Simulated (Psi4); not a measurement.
**AlGeH4Cl (SMILES [Cl][AlH][GeH3]): M06-2X/def2-SVP**

Aim: the vertical singlet–triplet gap of AlGeH4Cl at M06-2X/def2-SVP, from 2 runs. 

Program for the calculation: Psi4 1.11.

**1. The system as given**

AlGeH4Cl: 7 atoms, total charge 0, spin state singlet. SMILES: `[Cl][AlH][GeH3]`. The shape is that of a PBE0-D4/def2-TZVP optimisation.

Bond lengths: Cl1–Al2 2.102 Å, Al2–Ge3 2.467 Å, Al2–H4 1.580 Å, Ge3–H5 1.540 Å, Ge3–H6 1.540 Å, Ge3–H7 1.540 Å. Angles: Cl1–Al2–Ge3 116.8°, Cl1–Al2–H4 116.5°, Ge3–Al2–H4 126.7°, Al2–Ge3–H5 111.0°, Al2–Ge3–H6 111.0°, Al2–Ge3–H7 112.3°, H5–Ge3–H6 107.2°, H5–Ge3–H7 107.6°, H6–Ge3–H7 107.6°.

**2. Energy and gradient at M06-2X/def2-SVP**

Input file calc.dat:

```
memory 2.2 GB

molecule geom {
  0 1
  Cl
  Al 1 2.10235
  Ge 2 2.467448 1 116.81684
  H 2 1.57978 1 116.47063 3 -179.98333
  H 3 1.539805 2 110.96145 4 120.14958
  H 3 1.539731 5 107.15321 2 -121.30659
  H 3 1.539797 6 107.61051 5 115.45923
  symmetry c1
  no_reorient
  no_com
}

set globals {
  reference rks
  puream true
  e_convergence 1e-09
  d_convergence 1e-08
  scf_type pk
  dft_radial_points 99
  dft_spherical_points 590
}

E, wfn = gradient('m06-2x/def2-SVP', return_wfn=True)
oeprop(wfn, 'QUADRUPOLE', 'MULLIKEN_CHARGES', 'DIPOLE', title='M06-2X')
print_variables()
```

Started as:

```
$ psi4 calc.dat calc.out -n 1
```

calc.out, shortened:

```text
[...]
  Running in c1 symmetry.
[...]
  Nuclear repulsion =  276.638634819285130
[...]
  Multiplicity = 1
[...]
  Nalpha       = 33
  Nbeta        = 33
[...]
    Number of basis functions: 88
[...]
   @RKS iter   1: -2780.16491408585580   -2.40619e+00   2.63882e-02 DIIS/ADIIS
[...]
   @RKS iter  11: -2781.57643996014031   -9.09495e-13   5.30122e-09 DIIS
[...]
    Orbital Energies [Eh]
    ---------------------
    Doubly Occupied:
       1A   -400.945198     2A   -102.622652     3A    -56.895768
       4A    -50.495161     5A    -45.034726     6A    -45.034566
       7A    -45.034541     8A     -9.793385     9A     -7.517779
      10A     -7.515417    11A     -7.514704    12A     -6.490874
      13A     -4.655397    14A     -4.655344    15A     -4.655306
      16A     -4.417833    17A     -2.924227    18A     -2.920653
      19A     -2.918194    20A     -1.391611    21A     -1.391603
      22A     -1.390292    23A     -1.388876    24A     -1.388845
      25A     -0.901265    26A     -0.620094    27A     -0.490575
      28A     -0.415145    29A     -0.402645    30A     -0.394974
      31A     -0.392583    32A     -0.392385    33A     -0.322389
[...]
  @RKS Final Energy: -2781.57643996014031
   => Energetics <=
    Nuclear Repulsion Energy =            276.6386348192851301
    One-Electron Energy =               -4421.8592472526042911
    Two-Electron Energy =                1423.8609389007469872
    DFT Exchange-Correlation Energy =     -60.2167664275683450
    Empirical Dispersion Energy =           0.0000000000000000
    VV10 Nonlocal Energy =                  0.0000000000000000
    Total Energy =                      -2781.5764399601403056
[...]
  -Total Gradient:
     Atom            X                  Y                   Z
    ------   -----------------  -----------------  -----------------
       1        0.000000166400    -0.000260460678     0.001609278308
       2        0.000000588938    -0.002462536918    -0.002029488255
       3        0.000008887057    -0.000060330323    -0.000234667822
       4       -0.000001231332     0.001827548955     0.001134945843
       5        0.002200659044     0.000897441576     0.000964233063
       6       -0.002194321597     0.000912721343     0.000988425461
       7       -0.000012401797    -0.000725744940    -0.002328415267
[...]
 Multipole Moments:
 ------------------------------------------------------------------------------------
     Multipole            Electronic (a.u.)      Nuclear  (a.u.)        Total (a.u.)
 ------------------------------------------------------------------------------------
 L = 1.  Multiply by 2.5417464519 to convert [e a0] to [Debye]
 Dipole X            :          0.0016079           -0.0013303            0.0002776
 Dipole Y            :         -5.2618417            5.3002252            0.0383835
 Dipole Z            :          3.7634185           -3.3100416            0.4533769
 Magnitude           :                                                    0.4549989
 L = 2.  Multiply by 1.3450342976 to convert [e a0^2] to [Debye ang]
 Quadrupole XX       :        -42.8671203           10.9636092          -31.9035111
 Quadrupole XY       :          0.0031726           -0.0022193            0.0009533
[...]
  Mulliken Charges: (a.u.)
   Center  Symbol    Alpha    Beta     Spin     Total
       1    CL     8.64579  8.64579  0.00000 -0.29158
       2    AL     6.16894  6.16894  0.00000  0.66213
       3    GE    16.01585 16.01585  0.00000 -0.03170
       4     H     0.57851  0.57851  0.00000 -0.15703
       5     H     0.52892  0.52892  0.00000 -0.05784
       6     H     0.52889  0.52889  0.00000 -0.05779
       7     H     0.53309  0.53309  0.00000 -0.06619
   Total alpha = 33.00000, Total beta = 33.00000, Total charge =  0.00000
  Variable Map:
[...]
```

Wall time 33 s (1 thread of AMD EPYC 7R43 (Zen 3), shared host); peak memory 1.2 GiB.

**3. The triplet: the energy at UM06-2X/def2-SVP**

Input file run.py:

```python
import psi4

psi4.set_memory(2200000000)
psi4.set_num_threads(1)
psi4.set_output_file('run.log', False)

molecule = psi4.geometry("""
0 3
Cl    -4.72299250    -2.88598974    -0.23980625
Al    -0.80388949    -2.48442294     0.27306543
Ge     0.94694176     1.81375913    -0.17631145
H      0.71715106    -4.97375916     0.90706854
H      0.42651119     2.87710802    -2.83440021
H     -0.27212056     3.64036841     1.73250091
H      3.82423876     1.88462386     0.25152255
units bohr
symmetry c1
""")

options = {'reference': 'uks', 'puream': True, 'e_convergence': 1e-09, 'd_convergence': 1e-08, 'scf_type': 'pk', 'dft_radial_points': 99, 'dft_spherical_points': 590, 'maxiter': 100}
psi4.set_options(options)

result, w = psi4.energy('m06-2x/def2-SVP', molecule=molecule, return_wfn=True)
print(f'm06-2x/def2-SVP energy: {result:.10f} Eh')
for k, v in sorted(psi4.core.scalar_variables().items()):
    print(f'{k:45s} {v:18.10f}')
```

Started as:

```
$ python run.py
```

run.log, shortened:

```text
[...]
  Running in c1 symmetry.
[...]
  Nuclear repulsion =  276.638620393276597
[...]
  Multiplicity = 3
[...]
  Nalpha       = 34
  Nbeta        = 32
[...]
    Number of basis functions: 88
[...]
   @UKS iter   1: -2779.92364690091426   -2.16492e+00   2.65215e-02 ADIIS/DIIS
[...]
   @UKS iter  17: -2781.42653448938700   -3.63798e-12   4.49124e-09 DIIS
[...]
   @S^2 Observed:                2.004520362E+00
[...]
    Orbital Energies [Eh]
    ---------------------
    Alpha Occupied:
       1A   -401.008085     2A   -102.617359     3A    -56.883441
       4A    -50.556782     5A    -45.098263     6A    -45.095560
       7A    -45.095409     8A     -9.787203     9A     -7.512195
      10A     -7.509799    11A     -7.509005    12A     -6.552192
      13A     -4.721953    14A     -4.714034    15A     -4.713319
      16A     -4.406633    17A     -2.913882    18A     -2.913238
      19A     -2.909150    20A     -1.455741    21A     -1.453979
      22A     -1.453259    23A     -1.446919    24A     -1.446693
      25A     -0.895470    26A     -0.674767    27A     -0.500478
      28A     -0.444713    29A     -0.442298    30A     -0.412390
      31A     -0.405245    32A     -0.389848    33A     -0.362582
      34A     -0.172716
[...]
  @UKS Final Energy: -2781.42653448938700
   => Energetics <=
    Nuclear Repulsion Energy =            276.6386203932765966
    One-Electron Energy =               -4420.0186163679527453
    Two-Electron Energy =                1422.1482357125664748
    DFT Exchange-Correlation Energy =     -60.1947742272779536
    Empirical Dispersion Energy =           0.0000000000000000
    VV10 Nonlocal Energy =                  0.0000000000000000
    Total Energy =                      -2781.4265344893869951
[...]
 Multipole Moments:
 ------------------------------------------------------------------------------------
     Multipole            Electronic (a.u.)      Nuclear  (a.u.)        Total (a.u.)
 ------------------------------------------------------------------------------------
 L = 1.  Multiply by 2.5417464519 to convert [e a0] to [Debye]
 Dipole X            :          3.7509788           -2.8520298            0.8989490
 Dipole Y            :          6.5006015           -5.5384973            0.9621042
 Dipole Z            :         -0.5157101            0.4896396           -0.0260704
 Magnitude           :                                                    1.3169789
[...]
```

On the terminal:

```text
m06-2x/def2-SVP energy: -2781.4265344894 Eh
CURRENT ENERGY                                  -2781.4265344894
CURRENT REFERENCE ENERGY                        -2781.4265344894
DD SOLVATION ENERGY                                 0.0000000000
DFT FUNCTIONAL TOTAL ENERGY                     -2781.4265344894
DFT TOTAL ENERGY                                -2781.4265344894
DFT VV10 ENERGY                                     0.0000000000
DFT XC ENERGY                                     -60.1947742273
GRID ELECTRONS ALPHA                               33.9999995131
GRID ELECTRONS BETA                                31.9999993627
GRID ELECTRONS TOTAL                               65.9999988758
NUCLEAR REPULSION ENERGY                          276.6386203933
ONE-ELECTRON ENERGY                             -4420.0186163680
PCM POLARIZATION ENERGY                             0.0000000000
PE ENERGY                                           0.0000000000
SCF ITERATION ENERGY                            -2781.4265344894
SCF ITERATIONS                                     17.0000000000
SCF TOTAL ENERGY                                -2781.4265344894
TWO-ELECTRON ENERGY                              1422.1482357126
XC GRID RADIAL POINTS                              99.0000000000
XC GRID SPHERICAL POINTS                          590.0000000000
XC GRID TOTAL POINTS                           387704.0000000000
```

Wall time 62 s (1 thread of AMD EPYC 7R43 (Zen 3), shared host); peak memory 1.2 GiB.

**4. Results**

Level: M06-2X/def2-SVP.

| quantity | value |
| --- | --- |
| singlet: total energy | -2781.57644 Eh |
| singlet: dipole moment | 1.16 D |
| singlet: HOMO energy | -8.77 eV |
| singlet: LUMO energy | -1.31 eV |
| singlet: HOMO–LUMO gap | 7.47 eV |
| singlet: largest force on an atom | 0.164 eV/Å |
| triplet: total energy | -2781.42653 Eh |
| triplet: dipole moment | 3.35 D |
| triplet: HOMO energy (highest over α and β) | -4.70 eV |
| triplet: ⟨S²⟩ | 2.005 |
| vertical energy of the triplet above the singlet | 4.079 eV |

**Reading.** At this shape the triplet lies 4.08 eV (394 kJ/mol) above the singlet. Mulliken charges (singlet) run from -0.29 on Cl1 to +0.66 on Al2; they depend strongly on the basis.
